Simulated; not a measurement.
**F3H2NSi: molecular dynamics**

The plan is to follow the molecule's vibrations and see whether its bonds hold. The start is relaxed first. Runs: 100 steps of 1 fs under a Langevin thermostat at 1000 K; 100 steps of 0.5 fs at constant energy, with velocities drawn for 2000 K; 100 steps of 0.5 fs at constant energy, with velocities drawn for 100 K. SMILES of the start: N[Si](F)(F)F.

All numbers below are computed with an electronic-structure code (RKS PBE0-D4/def2-SVP).

**1. The system as given**

Bond lengths: Si1–N2 1.820 Å, N2–H3 1.060 Å, N2–H4 1.060 Å, Si1–F5 1.590 Å, Si1–F6 1.589 Å, Si1–F7 1.589 Å. Angles: Si1–N2–H3 120.0°, Si1–N2–H4 120.0°, H3–N2–H4 120.0°, N2–Si1–F5 109.5°, N2–Si1–F6 109.5°, N2–Si1–F7 109.5°, F5–Si1–F6 109.5°, F5–Si1–F7 109.5°, F6–Si1–F7 109.5°.

As a file:

```xyz
7

Si    0.0000    0.0000    0.0000
N     0.0000    0.0000    1.8200
H    -0.8770   -0.2713    2.3500
H     0.8770    0.2713    2.3500
F     1.4994    0.0000   -0.5295
F    -0.7489    1.2974   -0.5295
F    -0.7489   -1.2974   -0.5295
```

**2. Relaxing the start**

Contents of input.yaml:

```yaml
crystal:
  periodic: [false, false, false]
  atoms:
    - { symbol: Si, position_ang: [0.0, 0.0, 0.0] }
    - { symbol: "N", position_ang: [0.0, 0.0, 1.82] }
    - { symbol: H, position_ang: [-0.877, -0.2713, 2.35] }
    - { symbol: H, position_ang: [0.877, 0.2713, 2.35] }
    - { symbol: F, position_ang: [1.4994, 0.0, -0.5295] }
    - { symbol: F, position_ang: [-0.7489, 1.2974, -0.5295] }
    - { symbol: F, position_ang: [-0.7489, -1.2974, -0.5295] }
basis:
  gaussian: { orbitals: def2-SVP }
hamiltonian:
  xc: pbe0
  dispersion: d4
relax:
  f_tol: 0.02
  max_steps: 40
output:
  orbitals: {}
```

Launch:

```sh
> dft run input.yaml --threads 1 --pin off --max-ram 2048MiB --backend cpu --events-out ev --progress --plain --runs-dir out
```

The log of the run:

```text
Warning: RAYON_NUM_THREADS=1 ignored (pool sized by the plan → 1); use --threads N
The last accepted step is kept in <dir> (removed where the run ends without a failure and the disk answers)
Engine: dft, x86_64-unknown-linux-gnu
Functional definition: PBE0
  parameter a = 0.25
  parameter kappa = 0.804
  parameter beta = 0.06672455060314922
  exchange = (1 - a)*pbe_x(kappa = kappa, mu = beta*pi^2/3) + a*exact_x
  correlation = pbe_c(beta = beta)
850 factors; integrals over basis functions are off by at most 3.3e-4 eV
mean field evaluation 1: about -17526.7974 eV, gradient 6.2e1 eV
mean field evaluation 2: about -17521.3048 eV, gradient 8.1e1 eV
mean field evaluation 4: about -17533.5162 eV, gradient 2.4e0 eV
mean field evaluation 8: about -17533.5360 eV, gradient 4.8e-2 eV
mean field -17533.53598105 eV, -644.3455626461 hartree, gradient 5.8e-5 eV, S^2 0.000000; 0 other end points of the search recorded, 0 dependent functions left out
the calculation of the forces begins
reference -17533.53600122 eV, -644.3455633874 hartree; 25, 25 occupied and 59, 59 virtual orbitals, 850 factors
relax step   1: F+E_penalty+E_count = -17533.64041653 eV  Δ(F+E_penalty+E_count) = +0.000e0 eV  max|allowed force component| = 4.273e0 eV/Å  Δτ_max = 0.0000 Å  (24 SCF iters, accepted)
these checks for a lower state are left out or cut short: starts, cluster_reference, orbital_swaps, neighbouring_geometries, increment
850 factors; integrals over basis functions are off by at most 3.3e-4 eV
mean field evaluation 16: about -17533.8709 eV, gradient 6.0e-2 eV
mean field -17533.88326657 eV, -644.3583251535 hartree, gradient 6.1e-6 eV, S^2 0.000000; 0 other end points of the search recorded, 0 dependent functions left out
the calculation of the forces begins
reference -17533.88328607 eV, -644.3583258703 hartree; 25, 25 occupied and 59, 59 virtual orbitals, 850 factors
relax step   2: F+E_penalty+E_count = -17533.98869443 eV  Δ(F+E_penalty+E_count) = -3.483e-1 eV  max|allowed force component| = 2.412e0 eV/Å  Δτ_max = 0.0604 Å  (26 SCF iters, accepted)
these checks for a lower state are left out or cut short: starts, cluster_reference, orbital_swaps, neighbouring_geometries, increment
850 factors; integrals over basis functions are off by at most 3.3e-4 eV
mean field -17533.96113837 eV, -644.3611868893 hartree, gradient 6.3e-6 eV, S^2 0.000000; 0 other end points of the search recorded, 0 dependent functions left out
the calculation of the forces begins
reference -17533.96115754 eV, -644.3611875940 hartree; 25, 25 occupied and 59, 59 virtual orbitals, 850 factors
relax step   3: F+E_penalty+E_count = -17534.06730242 eV  Δ(F+E_penalty+E_count) = -7.861e-2 eV  max|allowed force component| = 3.494e-1 eV/Å  Δτ_max = 0.0432 Å  (28 SCF iters, accepted)
these checks for a lower state are left out or cut short: starts, cluster_reference, orbital_swaps, neighbouring_geometries, increment
850 factors; integrals over basis functions are off by at most 3.3e-4 eV
mean field evaluation 32: about -17533.9696 eV, gradient 9.4e-6 eV
mean field -17533.96959286 eV, -644.3614975862 hartree, gradient 6.9e-6 eV, S^2 0.000000; 0 other end points of the search recorded, 0 dependent functions left out
the calculation of the forces begins
reference -17533.96961204 eV, -644.3614982911 hartree; 25, 25 occupied and 59, 59 virtual orbitals, 850 factors
relax step   4: F+E_penalty+E_count = -17534.07553893 eV  Δ(F+E_penalty+E_count) = -8.237e-3 eV  max|allowed force component| = 9.236e-2 eV/Å  Δτ_max = 0.0156 Å  (28 SCF iters, accepted)
these checks for a lower state are left out or cut short: starts, cluster_reference, orbital_swaps, neighbouring_geometries, increment
850 factors; integrals over basis functions are off by at most 3.4e-4 eV
mean field -17533.96081402 eV, -644.3611749698 hartree, gradient 7.3e-6 eV, S^2 0.000000; 0 other end points of the search recorded, 0 dependent functions left out
the calculation of the forces begins
reference -17533.96083313 eV, -644.3611756718 hartree; 25, 25 occupied and 59, 59 virtual orbitals, 850 factors
relax step   5: F+E_penalty+E_count = -17534.06649117 eV  Δ(F+E_penalty+E_count) = +9.048e-3 eV  max|allowed force component| = 4.760e-1 eV/Å  Δτ_max = 0.0531 Å  (26 SCF iters, rejected (line search))
these checks for a lower state are left out or cut short: starts, cluster_reference, orbital_swaps, neighbouring_geometries, increment
850 factors; integrals over basis functions are off by at most 3.4e-4 eV
mean field -17533.97264492 eV, -644.3616097472 hartree, gradient 6.4e-6 eV, S^2 0.000000; 0 other end points of the search recorded, 0 dependent functions left out
the calculation of the forces begins
reference -17533.97266408 eV, -644.3616104516 hartree; 25, 25 occupied and 59, 59 virtual orbitals, 850 factors
relax step   6: F+E_penalty+E_count = -17534.07852178 eV  Δ(F+E_penalty+E_count) = -2.983e-3 eV  max|allowed force component| = 2.552e-2 eV/Å  Δτ_max = 0.0265 Å  (26 SCF iters, accepted)
these checks for a lower state are left out or cut short: starts, cluster_reference, orbital_swaps, neighbouring_geometries, increment
850 factors; integrals over basis functions are off by at most 3.3e-4 eV
mean field -17533.97318638 eV, -644.3616296456 hartree, gradient 6.5e-6 eV, S^2 0.000000; 0 other end points of the search recorded, 0 dependent functions left out
the calculation of the forces begins
reference -17533.97320553 eV, -644.3616303493 hartree; 25, 25 occupied and 59, 59 virtual orbitals, 850 factors
relax step   7: F+E_penalty+E_count = -17534.07905892 eV  Δ(F+E_penalty+E_count) = -5.371e-4 eV  max|allowed force component| = 8.345e-3 eV/Å  Δτ_max = 0.0391 Å  (26 SCF iters, accepted)
these checks for a lower state are left out or cut short: starts, cluster_reference, orbital_swaps, neighbouring_geometries, increment
850 factors; integrals over basis functions are off by at most 3.3e-4 eV
mean field -17533.97254634 eV, -644.3616061247 hartree, gradient 6.4e-6 eV, S^2 0.000000; 0 other end points of the search recorded, 0 dependent functions left out
the calculation of the forces begins
reference -17533.97256550 eV, -644.3616068288 hartree; 25, 25 occupied and 59, 59 virtual orbitals, 850 factors
relax step   8: F+E_penalty+E_count = -17534.07838642 eV  Δ(F+E_penalty+E_count) = +6.725e-4 eV  max|allowed force component| = 1.840e-1 eV/Å  Δτ_max = 0.0664 Å  (26 SCF iters, rejected (line search))
these checks for a lower state are left out or cut short: starts, cluster_reference, orbital_swaps, neighbouring_geometries, increment
850 factors; integrals over basis functions are off by at most 3.3e-4 eV
mean field evaluation 64: about -17533.9558 eV, gradient 1.3e0 eV
mean field -17533.97335771 eV, -644.3616359419 hartree, gradient 6.9e-6 eV, S^2 0.000000; 0 other end points of the search recorded, 0 dependent functions left out
the calculation of the forces begins
reference -17533.97337686 eV, -644.3616366456 hartree; 25, 25 occupied and 59, 59 virtual orbitals, 850 factors
relax step   9: F+E_penalty+E_count = -17534.07922112 eV  Δ(F+E_penalty+E_count) = -1.622e-4 eV  max|allowed force component| = 2.182e-2 eV/Å  Δτ_max = 0.0279 Å  (27 SCF iters, accepted)
these checks for a lower state are left out or cut short: starts, cluster_reference, orbital_swaps, neighbouring_geometries, increment
850 factors; integrals over basis functions are off by at most 3.3e-4 eV
mean field -17533.97341168 eV, -644.3616379253 hartree, gradient 7.1e-6 eV, S^2 0.000000; 0 other end points of the search recorded, 0 dependent functions left out
the calculation of the forces begins
reference -17533.97343084 eV, -644.3616386291 hartree; 25, 25 occupied and 59, 59 virtual orbitals, 850 factors
relax step  10: F+E_penalty+E_count = -17534.07927359 eV  Δ(F+E_penalty+E_count) = -5.248e-5 eV  max|allowed force component| = 3.543e-2 eV/Å  Δτ_max = 0.0156 Å  (28 SCF iters, accepted)
these checks for a lower state are left out or cut short: starts, cluster_reference, orbital_swaps, neighbouring_geometries, increment
850 factors; integrals over basis functions are off by at most 3.3e-4 eV
mean field -17533.97348709 eV, -644.3616406963 hartree, gradient 7.1e-6 eV, S^2 0.000000; 0 other end points of the search recorded, 0 dependent functions left out
the calculation of the forces begins
reference -17533.97350624 eV, -644.3616414002 hartree; 25, 25 occupied and 59, 59 virtual orbitals, 850 factors
relax step  11: F+E_penalty+E_count = -17534.07934863 eV  Δ(F+E_penalty+E_count) = -7.504e-5 eV  max|allowed force component| = 4.324e-2 eV/Å  Δτ_max = 0.0171 Å  (27 SCF iters, accepted)
these checks for a lower state are left out or cut short: starts, cluster_reference, orbital_swaps, neighbouring_geometries, increment
850 factors; integrals over basis functions are off by at most 3.3e-4 eV
mean field -17533.97358701 eV, -644.3616443684 hartree, gradient 7.1e-6 eV, S^2 0.000000; 0 other end points of the search recorded, 0 dependent functions left out
the calculation of the forces begins
reference -17533.97360616 eV, -644.3616450722 hartree; 25, 25 occupied and 59, 59 virtual orbitals, 850 factors
relax step  12: F+E_penalty+E_count = -17534.07944816 eV  Δ(F+E_penalty+E_count) = -9.953e-5 eV  max|allowed force component| = 4.839e-2 eV/Å  Δτ_max = 0.0267 Å  (26 SCF iters, accepted)
these checks for a lower state are left out or cut short: starts, cluster_reference, orbital_swaps, neighbouring_geometries, increment
850 factors; integrals over basis functions are off by at most 3.3e-4 eV
mean field evaluation 96: about -17533.9736 eV, gradient 1.1e-4 eV
mean field -17533.97364361 eV, -644.3616464483 hartree, gradient 7.0e-6 eV, S^2 0.000000; 0 other end points of the search recorded, 0 dependent functions left out
the calculation of the forces begins
reference -17533.97366275 eV, -644.3616471518 hartree; 25, 25 occupied and 59, 59 virtual orbitals, 850 factors
relax step  13: F+E_penalty+E_count = -17534.07950589 eV  Δ(F+E_penalty+E_count) = -5.773e-5 eV  max|allowed force component| = 3.746e-2 eV/Å  Δτ_max = 0.0131 Å  (27 SCF iters, accepted)
these checks for a lower state are left out or cut short: starts, cluster_reference, orbital_swaps, neighbouring_geometries, increment
850 factors; integrals over basis functions are off by at most 3.3e-4 eV
mean field -17533.97370344 eV, -644.3616486470 hartree, gradient 7.1e-6 eV, S^2 0.000000; 0 other end points of the search recorded, 0 dependent functions left out
the calculation of the forces begins
reference -17533.97372257 eV, -644.3616493502 hartree; 25, 25 occupied and 59, 59 virtual orbitals, 850 factors
relax step  14: F+E_penalty+E_count = -17534.07956839 eV  Δ(F+E_penalty+E_count) = -6.251e-5 eV  max|allowed force component| = 1.989e-2 eV/Å  Δτ_max = 0.0170 Å  (27 SCF iters, accepted)
850 factors; integrals over basis functions are off by at most 3.3e-4 eV
mean field -17533.97370344 eV, -644.3616486470 hartree, gradient 7.1e-6 eV, S^2 0.000000; 1 other end points of the search recorded, 0 dependent functions left out
the calculation of the forces begins
reference -17533.97372257 eV, -644.3616493502 hartree; 25, 25 occupied and 59, 59 virtual orbitals, 850 factors
Total energy: -17534.07958753 eV, -644.3655398156 hartree
Atom 0 at    -0.000978    -0.000970     0.084151 Å, force    -0.001319    -0.001560    -0.006454 eV/Å
Atom 1 at     0.033557    -0.066633     1.761581 Å, force    -0.002908     0.001810     0.019023 eV/Å
Atom 2 at    -0.761129    -0.363579     2.313487 Å, force     0.019893     0.007803    -0.011374 eV/Å
Atom 3 at     0.752026     0.392325     2.306930 Å, force    -0.016442    -0.009679    -0.006849 eV/Å
Atom 4 at     1.494104    -0.015521    -0.485117 Å, force    -0.004942    -0.000163     0.001133 eV/Å
Atom 5 at    -0.691014     1.298705    -0.554894 Å, force     0.002056    -0.003151     0.001425 eV/Å
Atom 6 at    -0.824966    -1.244327    -0.494639 Å, force     0.003662     0.004940     0.003097 eV/Å
Dipole moment:    -0.022585     0.045342     0.652648 e Å
```

Wall time 31 s (1 thread of Intel Xeon Platinum 8488C (Sapphire Rapids), shared host); peak memory 0.18 GiB.

The steps of the relaxation:

| step | energy from step 1 (eV) | largest force component (eV/Å) |
| --- | --- | --- |
| 1 | 0.0000 | 4.2728 |
| 2 | -0.3483 | 2.4117 |
| 3 | -0.4269 | 0.3494 |
| 4 | -0.4351 | 0.0924 |
| 5x | -0.4261 | 0.4760 |
| 6 | -0.4381 | 0.0255 |
| 7 | -0.4386 | 0.0083 |
| 8x | -0.4380 | 0.1840 |
| 9 | -0.4388 | 0.0218 |
| 10 | -0.4389 | 0.0354 |
| 11 | -0.4389 | 0.0432 |
| 12 | -0.4390 | 0.0484 |
| 13 | -0.4391 | 0.0375 |
| 14 | -0.4392 | 0.0199 |

Step 1 is the start. 2 steps were tried and not accepted (marked x).

After: Bond lengths: Si1–N2 1.679 Å, N2–H3 1.012 Å, N2–H4 1.012 Å, Si1–F5 1.600 Å, Si1–F6 1.604 Å, Si1–F7 1.600 Å. Angles: Si1–N2–H3 122.7°, Si1–N2–H4 122.4°, H3–N2–H4 113.4°, N2–Si1–F5 109.6°, N2–Si1–F6 116.0°, N2–Si1–F7 110.0°, F5–Si1–F6 105.5°, F5–Si1–F7 110.2°, F6–Si1–F7 105.3°.

**3. Run 1**

100 steps of 1 fs under a Langevin thermostat at 1000 K, from the relaxed start.

Contents of input.yaml:

```yaml
crystal:
  periodic: [false, false, false]
  atoms:
    - { symbol: Si, position_ang: [-0.000978, -0.00097, 0.084151] }
    - { symbol: "N", position_ang: [0.033557, -0.066633, 1.761581] }
    - { symbol: H, position_ang: [-0.761129, -0.363579, 2.313487] }
    - { symbol: H, position_ang: [0.752026, 0.392325, 2.30693] }
    - { symbol: F, position_ang: [1.494104, -0.015521, -0.485117] }
    - { symbol: F, position_ang: [-0.691014, 1.298705, -0.554894] }
    - { symbol: F, position_ang: [-0.824966, -1.244327, -0.494639] }
basis:
  gaussian: { orbitals: def2-SVP }
hamiltonian:
  xc: pbe0
  dispersion: d4
md:
  timestep: 1.0
  n_steps: 100
  ensemble: nvt_langevin
  temperature: 1000.0
  initial_velocities: maxwell_boltzmann
  seed: 422398
  friction: 0.05
```

Launch:

```sh
> dft run input.yaml --threads 1 --pin off --max-ram 2048MiB --backend cpu --events-out ev --progress --plain --runs-dir out
```

The log of the run (excerpt; [...] marks lines left out):

```text
Warning: RAYON_NUM_THREADS=1 ignored (pool sized by the plan → 1); use --threads N
[...]
[... 1 set-up line as earlier in the session ...]
[...]
843 factors; integrals over basis functions are off by at most 3.6e-4 eV
[...]
mean field -17533.97369731 eV, -644.3616484218 hartree, gradient 5.1e-5 eV, S^2 0.000000; 0 other end points of the search recorded, 0 dependent functions left out
[...]
reference -17533.97371638 eV, -644.3616491226 hartree; 25, 25 occupied and 59, 59 virtual orbitals, 843 factors
[...]
md step    36: t =    36.00 fs  T =   885.0 K  F+E_penalty+E_count = -17533.62642902 eV  E_kin = 0.800726 eV  (28 SCF iters, 3 dispersion substeps)
[...]
md step    48: t =    48.00 fs  T =   575.0 K  F+E_penalty+E_count = -17533.36156721 eV  E_kin = 0.520247 eV  (27 SCF iters, 3 dispersion substeps)
md step    49: t =    49.00 fs  T =   784.5 K  F+E_penalty+E_count = -17533.31538092 eV  E_kin = 0.709859 eV  (28 SCF iters, 3 dispersion substeps)
```

**4. The output, continued: dynamics from the start**

Output, continued (excerpt; [...] marks lines left out):

```text
md step    50: t =    50.00 fs  T =   838.2 K  F+E_penalty+E_count = -17533.31072893 eV  E_kin = 0.758456 eV  (28 SCF iters, 3 dispersion substeps)
[...]
md step    62: t =    62.00 fs  T =  1459.5 K  F+E_penalty+E_count = -17533.32733423 eV  E_kin = 1.320606 eV  (28 SCF iters, 3 dispersion substeps)
[...]
Atom 3 at    -0.576819    -0.467190     2.035736 Å, force     0.636366     0.314664     0.221136 eV/Å
Atom 4 at     1.539551    -0.957331    -0.228100 Å, force     0.603597     0.347472    -0.705365 eV/Å
Atom 5 at    -0.056607     1.164627    -0.830423 Å, force     0.254712     0.178437    -0.799337 eV/Å
Atom 6 at    -0.867968    -1.312672    -0.403445 Å, force    -0.332739     0.423850    -0.002665 eV/Å
Dipole moment:    -0.253677     0.254151     0.375785 e Å
```

Run time: 3.5 min. Hardware: 1 thread of Intel Xeon Platinum 8488C (Sapphire Rapids), shared host; peak memory 0.18 GiB.

**5. What the atoms did**

The trajectory, every 4 steps (energies from step 0):

| time (fs) | T (K) | potential energy change (meV/atom) |
| --- | --- | --- |
| 0.0 | 857 | 0.0 |
| 4.0 | 1030 | 15.6 |
| 8.0 | 551 | 35.1 |
| 12.0 | 710 | 30.1 |
| 16.0 | 706 | 71.3 |
| 20.0 | 545 | 53.8 |
| 24.0 | 886 | 42.1 |
| 28.0 | 814 | 39.7 |
| 32.0 | 913 | 50.3 |
| 36.0 | 885 | 64.7 |
| 40.0 | 1066 | 73.3 |
| 44.0 | 876 | 79.4 |
| 48.0 | 575 | 102.6 |
| 52.0 | 746 | 104.2 |
| 56.0 | 740 | 104.4 |
| 60.0 | 1161 | 112.0 |
| 64.0 | 1233 | 89.8 |
| 68.0 | 1519 | 77.5 |
| 72.0 | 1805 | 79.4 |
| 76.0 | 1480 | 70.9 |
| 80.0 | 1455 | 69.5 |
| 84.0 | 1273 | 72.0 |
| 88.0 | 1285 | 90.7 |
| 92.0 | 941 | 96.3 |
| 96.0 | 1120 | 71.8 |
| 100.0 | 1720 | 52.9 |

time (fs), T (K) and a bar:
```
      0.0        857 #########
      4.0       1030 #############
      9.0        477 
     13.0        798 ########
     17.0        801 ########
     22.0        765 #######
     26.0        817 ########
     30.0        862 #########
     35.0        798 ########
     39.0       1216 ##################
     43.0        922 ###########
     48.0        575 ##
     52.0        746 #######
     57.0        915 ###########
     61.0       1240 ##################
     65.0       1304 ####################
     70.0       1485 ########################
     74.0       1388 ######################
     78.0       1532 #########################
     83.0       1023 #############
     87.0       1240 ##################
     91.0       1000 #############
     96.0       1120 ################
    100.0       1720 ##############################
```

**6. Snapshots as a file**

Extended XYZ, with forces in eV/Å:

```xyz
7
time_fs=12.0 T=710 dE=0.2104
Si   -0.017   -0.064    0.113    1.358    2.153   -0.973
N    -0.013   -0.054    1.754   -1.234   -0.519    2.372
H    -0.856   -0.134    2.352    0.567   -0.093   -0.934
H     0.728    0.222    2.369    0.746    0.198   -0.111
F     1.464   -0.058   -0.519   -0.079   -0.419    0.367
F    -0.557    1.354   -0.445   -0.481   -0.499   -0.189
F    -0.817   -1.263   -0.496   -0.877   -0.821   -0.531
7
time_fs=25.0 T=898 dE=0.2738
Si    0.072   -0.036    0.153   -1.420   -0.841   -0.005
N     0.027   -0.061    1.859    0.470    0.025    0.169
H    -0.795    0.142    2.425   -0.043   -0.097   -0.484
H     0.846    0.000    2.474   -0.224   -0.107   -0.709
F     1.493   -0.129   -0.517    1.272   -0.412    0.129
F    -0.419    1.377   -0.437   -0.676   -0.323    0.053
F    -0.762   -1.309   -0.515    0.621    1.755    0.848
7
time_fs=38.0 T=1039 dE=0.4195
Si    0.151   -0.135    0.239   -0.882    2.586   -0.459
N     0.046   -0.044    1.957    1.394   -0.894   -1.361
H    -0.666    0.389    2.530    0.002    0.023   -0.180
H     0.909   -0.314    2.446   -0.708    0.211    0.039
F     1.566   -0.242   -0.476    1.065   -0.644    0.753
F    -0.265    1.323   -0.413   -0.465   -1.125    0.759
F    -0.681   -1.256   -0.537   -0.407   -0.155    0.449
7
time_fs=50.0 T=838 dE=0.7688
Si    0.189   -0.198    0.288    1.202   -2.308   -0.272
N     0.006   -0.019    1.980    2.936   -1.064    0.503
H    -0.770    0.438    2.380   -1.419    0.617    0.133
H     0.781    0.044    2.707   -1.157   -0.463   -1.751
F     1.640   -0.339   -0.432    0.086   -0.698    1.426
F    -0.168    1.133   -0.368   -1.830    3.434   -1.376
F    -0.649   -1.323   -0.553    0.183    0.483    1.337
7
time_fs=62.0 T=1460 dE=0.7522
Si    0.236   -0.231    0.262    0.599   -0.958   -0.714
N     0.061    0.139    1.940   -1.134   -0.766   -2.244
H    -0.956    0.408    1.962    1.522   -0.096    1.185
H     0.664    0.098    2.760   -0.606   -0.104   -0.262
F     1.677   -0.517   -0.433   -0.408   -0.268    1.206
F    -0.181    1.103   -0.450   -0.791    1.540   -0.718
F    -0.751   -1.308   -0.520    0.819    0.652    1.548
7
time_fs=75.0 T=1540 dE=0.5074
Si    0.323   -0.265    0.156   -3.193    1.725    1.303
N     0.034    0.165    1.836    1.412   -1.443   -0.785
H    -0.751    0.783    1.882   -0.550    0.600   -0.007
H     0.119   -0.358    2.724    0.201    0.204   -1.072
F     1.719   -0.791   -0.377    0.254    0.211    0.254
F    -0.280    1.103   -0.539    1.301   -0.792    0.227
F    -0.804   -1.280   -0.397    0.576   -0.505    0.079
7
time_fs=88.0 T=1285 dE=0.6350
Si    0.278   -0.226    0.085   -0.235    0.206   -2.307
N     0.082    0.152    1.673    0.632   -0.482    0.942
H    -0.308    1.074    1.791   -0.419    0.043    0.442
H    -0.503   -0.631    1.925   -0.575    0.178    1.360
F     1.680   -0.954   -0.291   -0.728    0.993   -0.067
F    -0.205    1.157   -0.649    1.124   -0.915   -0.359
F    -0.812   -1.322   -0.377    0.202   -0.023   -0.011
7
time_fs=100.0 T=1720 dE=0.3702
Si    0.180   -0.163   -0.001    0.031   -0.360    1.669
N     0.119    0.205    1.666   -1.351   -1.230    0.077
H    -0.056    1.077    2.149    0.158    0.325   -0.460
H    -0.577   -0.467    2.036    0.636    0.315    0.221
F     1.540   -0.957   -0.228    0.604    0.347   -0.705
F    -0.057    1.165   -0.830    0.255    0.178   -0.799
F    -0.868   -1.313   -0.403   -0.333    0.424   -0.003
```

On run 1: Against a set 1000 K the second half averages 1259 K with a spread of 277 K. The bonds all hold.

(Continued in part 2 of 2.)
